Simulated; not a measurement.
**N₂ on a two-dimensional sheet of InAs of the honeycomb type: a line through a two-coordinate scan**

Aim: follow the energy of N₂ on a two-dimensional sheet of InAs of the honeycomb type (2 atoms of substrate and one adsorbate in a 1 × 1 cell) along one coordinate, height of N3 above the plane of In1, with the other held at tilt of the N3-N4 axis from the surface normal = 30°.

Program: an electronic-structure code. Level of theory: DFT PBE+D3(BJ), scalar-relativistic, plane waves, PAW. These are calculated values, not measurements.

14 further runs of the same task are left out: 14 set aside as unsound or not needed.

## 1. The starting structure

It takes space group Cm (No. 8, monoclinic). The conventional cell has a = 7.509 Å, b = 4.335 Å, c = 18.670 Å, α = 90.00°, β = 90.00°, γ = 90.00°. Around In (site symmetry m) lie 1 N at 1.91 Å and 3 As at 2.59 Å. Around As (site symmetry m) lie 1 N at 2.45 Å and 3 In at 2.59 Å. Around N (site symmetry m) lie 1 N at 1.12 Å.

Coordinates:

```
In As N
1.0
     4.33535    0.00000    0.00000
    -2.16768    3.75453    0.00000
     0.00000    0.00000   18.66953
In As N
1 1 2
Direct
  0.33333 0.66667 0.25012
  0.66667 0.33333 0.21425
  0.00000 0.50000 0.32725
  0.85085 0.42542 0.37920
```

This is the geometry of the first run shown, built on a cell relaxed beforehand with the same method.

## 2. What is varied

Atoms count from 1 in the order of the input.

N2 stands on one site of a rigid substrate while its tilt and height are varied at a fixed bond length.

First coordinate, tilt of the N3-N4 axis from the surface normal: 7 values from 0 to 90 °. Second coordinate, height of N3 above the plane of In1: 6 values from 1.44 to 2.99 Å.

Nothing else is relaxed. Points are written as (first, second).

## 3. Point (30°, 1.44 Å)

A dipole layer in the vacuum cancels the field that periodic copies would set up if the slab's two faces differ.

input.yaml

```yaml
crystal:
  lattice:
    - [4.3353545871, 0.0, 0.0]
    - [-2.1676772936, 3.7545272069, 0.0]
    - [0.0, 0.0, 18.6695315915]
  atoms:
    - { symbol: In, position: [0.3333333333, 0.6666666667, 0.2501150909] }
    - { symbol: As, position: [0.6666666667, 0.3333333333, 0.2142528312] }
    - { symbol: "N", position: [0.0, 0.5, 0.3272461101] }
    - { symbol: "N", position: [-0.1491532673, 0.4254234975, 0.3791996606] }
basis:
  ecutwfc: 420
kpoints:
  mp_grid: { grid: [6, 6, 1] }
hamiltonian:
  xc: pbe
  pseudopotentials: { kind: paw, paw: { folder: soft_1 } }
  dispersion: d3bj
scf:
  occupations: { method: gaussian, width: 0.05 }
output:
  forces: true
  eigenvalues: true
efield:
  axis: 3
  dipole_correction: true
  ramp_width: 0.04
```

Command:

```console
$ dft run input.yaml --threads 1 --pin off --max-ram 3072MiB --backend cpu --events-out ev --progress --plain --runs-dir out
```

The log of the run (excerpt; [...] marks lines left out):

```text
Warning: RAYON_NUM_THREADS=1 ignored (pool sized by the plan → 1); use --threads N
[...]
Pseudopotentials: kind: paw
Pseudopotential: In, paw, valence charge 13, recommended cutoff 420 eV (normal), <dir>
Pseudopotential: As, paw, valence charge 15, recommended cutoff 420 eV (normal), <dir>
Pseudopotential: N, paw, valence charge 5, recommended cutoff 420 eV (normal), <dir>
Functional definition: PBE
[...]
Crystal: 4 atoms, lattice volume = 303.888 Å³
Basis set: ecut = 420 eV, 5961 PW (Γ), exchange–correlation on 60×60×250 points (8 copies of the dense FFT grid, shifted against one another)
Bands: 23, of which v1, the nominal top of the filled ones, is band 19 counted from 1 (18 counted from 0)
Symmetry: 2 space group operations
Space group: Cm (ITA 8), of the structure as read, at distance tolerance 6.7e-5 Å
k-points: 13 of 36 (time reversal used)
[...]
SCF iter   1: F=—  HF=-11221.044969 eV  |F-HF|=—  |Δ(HF+E_count)|=         —  Δρ=3.90e-2  dr2=4.05e0  ethr=3.10e-3  p=-0.000 e·Å  D=-2.03e-6 V/Å  ΔV_dip=0.00 eV  dr2_dipole=2.49e-4  V_vac-E_F(+/−)=5.85/5.85 eV  ⟨swp⟩=6.8  Hψ=1598  notcnv=0
[...]
SCF iter  10: F=-11219.688633 eV  HF=-11219.688633 eV  |F-HF|=1.34e-8  |Δ(HF+E_count)|=   1.84e-7  Δρ=2.94e-6  dr2=2.22e-8  ethr=2.63e-10  p=0.057 e·Å  D=3.38e-2 V/Å  ΔV_dip=-0.63 eV  dr2_dipole=1.05e-10  V_vac-E_F(+/−)=4.53/5.16 eV  ⟨swp⟩=4.4  Hψ=1390  notcnv=0
[...]
SCF converged after 10 iterations
Free energy (F): -11219.688633 eV
[...]
E sigma→0 (E₀):  -11219.688633 eV
Fermi energy:    -1.713904 eV
Dipole field:    D = 0.033814 V/Å  (p = 0.056787 e·Å, saw-weighted, corrected)
Work function:   Φ+ = 4.5257 eV   Φ− = 5.1570 eV
Levels:          The Fermi level and band energies are counted from a zero that moves with the ramp; work functions are not
[...]
--- Forces (eV/Å), atoms counted from 1 ---
  atom   1  In     3.52159616     2.03319449    -4.03124735
  atom   2  As    -1.43398220    -0.82791001    -2.12303037
  atom   3  N     -1.43757722    -0.82998560     4.11477001
  atom   4  N     -0.65000824    -0.37528243     2.03945894
[...]
--- Band table (eV; the first three rows and the last of 13) ---
  k-point 0: bands = ["-36.8587", "-36.8582", "-36.7731", "-36.7629", "-36.7415", "-25.7222", "-17.7959", "-16.9482", "-16.8843", "-16.7702", "-16.6642", "-14.1463", "-11.3644", "-9.4225", "-9.3721", "-8.5772", "-3.6038", "-2.6428", "-2.1413", "-1.4443", "-0.7499", "-0.0486", "1.7641"]
[...]
```

It took 13 s on 1 thread of Arm Neoverse V1, shared host; peak memory 0.44 GiB.

Read from this run: gap on the mesh 0.54 eV (a mesh can miss band crossings, so it may be none); dipole along +c 0.057 e·Å per cell.

## 4. The run at (30°, 1.66 Å)

input.yaml: that of step 3 with these lines changed.

```diff
@@ -8,4 +8,4 @@
     - { symbol: As, position: [0.6666666667, 0.3333333333, 0.2142528312] }
-    - { symbol: "N", position: [0.0, 0.5, 0.3272461101] }
-    - { symbol: "N", position: [-0.1491532673, 0.4254234975, 0.3791996606] }
+    - { symbol: "N", position: [0.0, 0.5, 0.3390300159] }
+    - { symbol: "N", position: [-0.1491532673, 0.4254234975, 0.3909835664] }
 basis:
```

Command:

```console
$ dft run input.yaml --threads 1 --pin off --max-ram 3072MiB --backend cpu --events-out ev --progress --plain --runs-dir out
```

The log of the run (excerpt; [...] marks lines left out):

```text
[...]
SCF converged after 10 iterations
Free energy (F): -11220.711311 eV
[...]
E sigma→0 (E₀):  -11220.711311 eV
Fermi energy:    -1.787895 eV
Dipole field:    D = 0.048185 V/Å  (p = 0.080922 e·Å, saw-weighted, corrected)
Work function:   Φ+ = 4.4449 eV   Φ− = 5.3444 eV
Levels:          The Fermi level and band energies are counted from a zero that moves with the ramp; work functions are not
[...]
--- Forces (eV/Å), atoms counted from 1 ---
  atom   1  In     1.55330814     0.89680288    -1.97008639
  atom   2  As    -1.05877415    -0.61128354    -1.45172840
  atom   3  N     -0.24149243    -0.13942572     2.75179748
  atom   4  N     -0.25304231    -0.14609405     0.66994953
[...]
--- Band table (eV; the first three rows and the last of 13) ---
  k-point 0: bands = ["-36.6554", "-36.6533", "-36.5637", "-36.5541", "-36.5303", "-25.7178", "-16.9731", "-16.5978", "-16.5549", "-16.4938", "-16.3975", "-13.7392", "-11.4506", "-9.3507", "-9.2923", "-8.6815", "-3.3413", "-2.3913", "-2.0979", "-1.5276", "-0.5417", "-0.0991", "1.7829"]
[...]
```

It took 13 s on 1 thread of Arm Neoverse V1, shared host; peak memory 0.44 GiB.

From the log: gap on the mesh 0.53 eV (a mesh can miss band crossings, so it may be none); dipole along +c 0.081 e·Å per cell.

## 5. Point (30°, 1.88 Å)

input.yaml: that of step 4 with these lines changed.

```diff
@@ -8,4 +8,4 @@
     - { symbol: As, position: [0.6666666667, 0.3333333333, 0.2142528312] }
-    - { symbol: "N", position: [0.0, 0.5, 0.3390300159] }
-    - { symbol: "N", position: [-0.1491532673, 0.4254234975, 0.3909835664] }
+    - { symbol: "N", position: [0.0, 0.5, 0.3508139216] }
+    - { symbol: "N", position: [-0.1491532673, 0.4254234975, 0.4027674721] }
 basis:
```

Command:

```console
$ dft run input.yaml --threads 1 --pin off --max-ram 3072MiB --backend cpu --events-out ev --progress --plain --runs-dir out
```

The log of the run (excerpt; [...] marks lines left out):

```text
[...]
SCF converged after 11 iterations
Free energy (F): -11221.290082 eV
[...]
E sigma→0 (E₀):  -11221.290082 eV
Fermi energy:    -1.730845 eV
Dipole field:    D = 0.058056 V/Å  (p = 0.097499 e·Å, saw-weighted, corrected)
Work function:   Φ+ = 4.2737 eV   Φ− = 5.3576 eV
Levels:          The Fermi level and band energies are counted from a zero that moves with the ramp; work functions are not
[...]
--- Forces (eV/Å), atoms counted from 1 ---
  atom   1  In     0.70691303     0.40813643    -1.04844758
  atom   2  As    -0.70504497    -0.40705790    -0.94515925
  atom   3  N     -0.10406139    -0.06007987     2.31699662
  atom   4  N      0.10218592     0.05899707    -0.32340984
[...]
--- Band table (eV; the first three rows and the last of 13) ---
  k-point 0: bands = ["-36.4902", "-36.4875", "-36.4031", "-36.3969", "-36.3738", "-25.7279", "-16.4907", "-16.3252", "-16.3037", "-16.2536", "-16.1736", "-13.2796", "-11.5014", "-9.2989", "-9.2467", "-8.6925", "-3.2899", "-2.1859", "-2.0734", "-1.4298", "-0.3551", "-0.1349", "1.8069"]
[...]
```

Run time: 14 s. Hardware: 1 thread of Arm Neoverse V1, shared host; peak memory 0.44 GiB.

This gives gap on the mesh 0.61 eV (a mesh can miss band crossings, so it may be none); dipole along +c 0.097 e·Å per cell.

## 6. Point (30°, 2.14 Å)

input.yaml: that of step 5 with these lines changed.

```diff
@@ -8,4 +8,4 @@
     - { symbol: As, position: [0.6666666667, 0.3333333333, 0.2142528312] }
-    - { symbol: "N", position: [0.0, 0.5, 0.3508139216] }
-    - { symbol: "N", position: [-0.1491532673, 0.4254234975, 0.4027674721] }
+    - { symbol: "N", position: [0.0, 0.5, 0.3647403556] }
+    - { symbol: "N", position: [-0.1491532673, 0.4254234975, 0.4166939061] }
 basis:
```

Command:

```console
$ dft run input.yaml --threads 1 --pin off --max-ram 3072MiB --backend cpu --events-out ev --progress --plain --runs-dir out
```

The log of the run (excerpt; [...] marks lines left out):

```text
[...]
SCF converged after 10 iterations
Free energy (F): -11221.682329 eV
[...]
E sigma→0 (E₀):  -11221.682329 eV
Fermi energy:    -1.630126 eV
Dipole field:    D = 0.064285 V/Å  (p = 0.107960 e·Å, saw-weighted, corrected)
Work function:   Φ+ = 4.0942 eV   Φ− = 5.2944 eV
Levels:          The Fermi level and band energies are counted from a zero that moves with the ramp; work functions are not
[...]
--- Forces (eV/Å), atoms counted from 1 ---
  atom   1  In     0.31627993     0.18260431    -0.58955333
  atom   2  As    -0.40860098    -0.23590589    -0.53033349
  atom   3  N     -0.34154622    -0.19719180     2.21770324
  atom   4  N      0.43387731     0.25049918    -1.09772973
[...]
--- Band table (eV; the first three rows and the last of 13) ---
  k-point 0: bands = ["-36.3705", "-36.3677", "-36.2967", "-36.2942", "-36.2746", "-25.7285", "-16.2222", "-16.1023", "-16.0932", "-16.0413", "-15.9885", "-12.8186", "-11.5335", "-9.2493", "-9.2127", "-8.6089", "-3.4564", "-2.0250", "-1.9996", "-1.2607", "-0.1792", "-0.1568", "1.8269"]
[...]
```

It took 13 s on 1 thread of Arm Neoverse V1, shared host; peak memory 0.44 GiB.

From the log: gap on the mesh 0.74 eV; ionisation potential 4.46 eV (top face), 5.66 eV (bottom face); electron affinity 3.72 eV (top face), 4.92 eV (bottom face); dipole along +c 0.108 e·Å per cell.

(Part 1 of 2 ends here.)
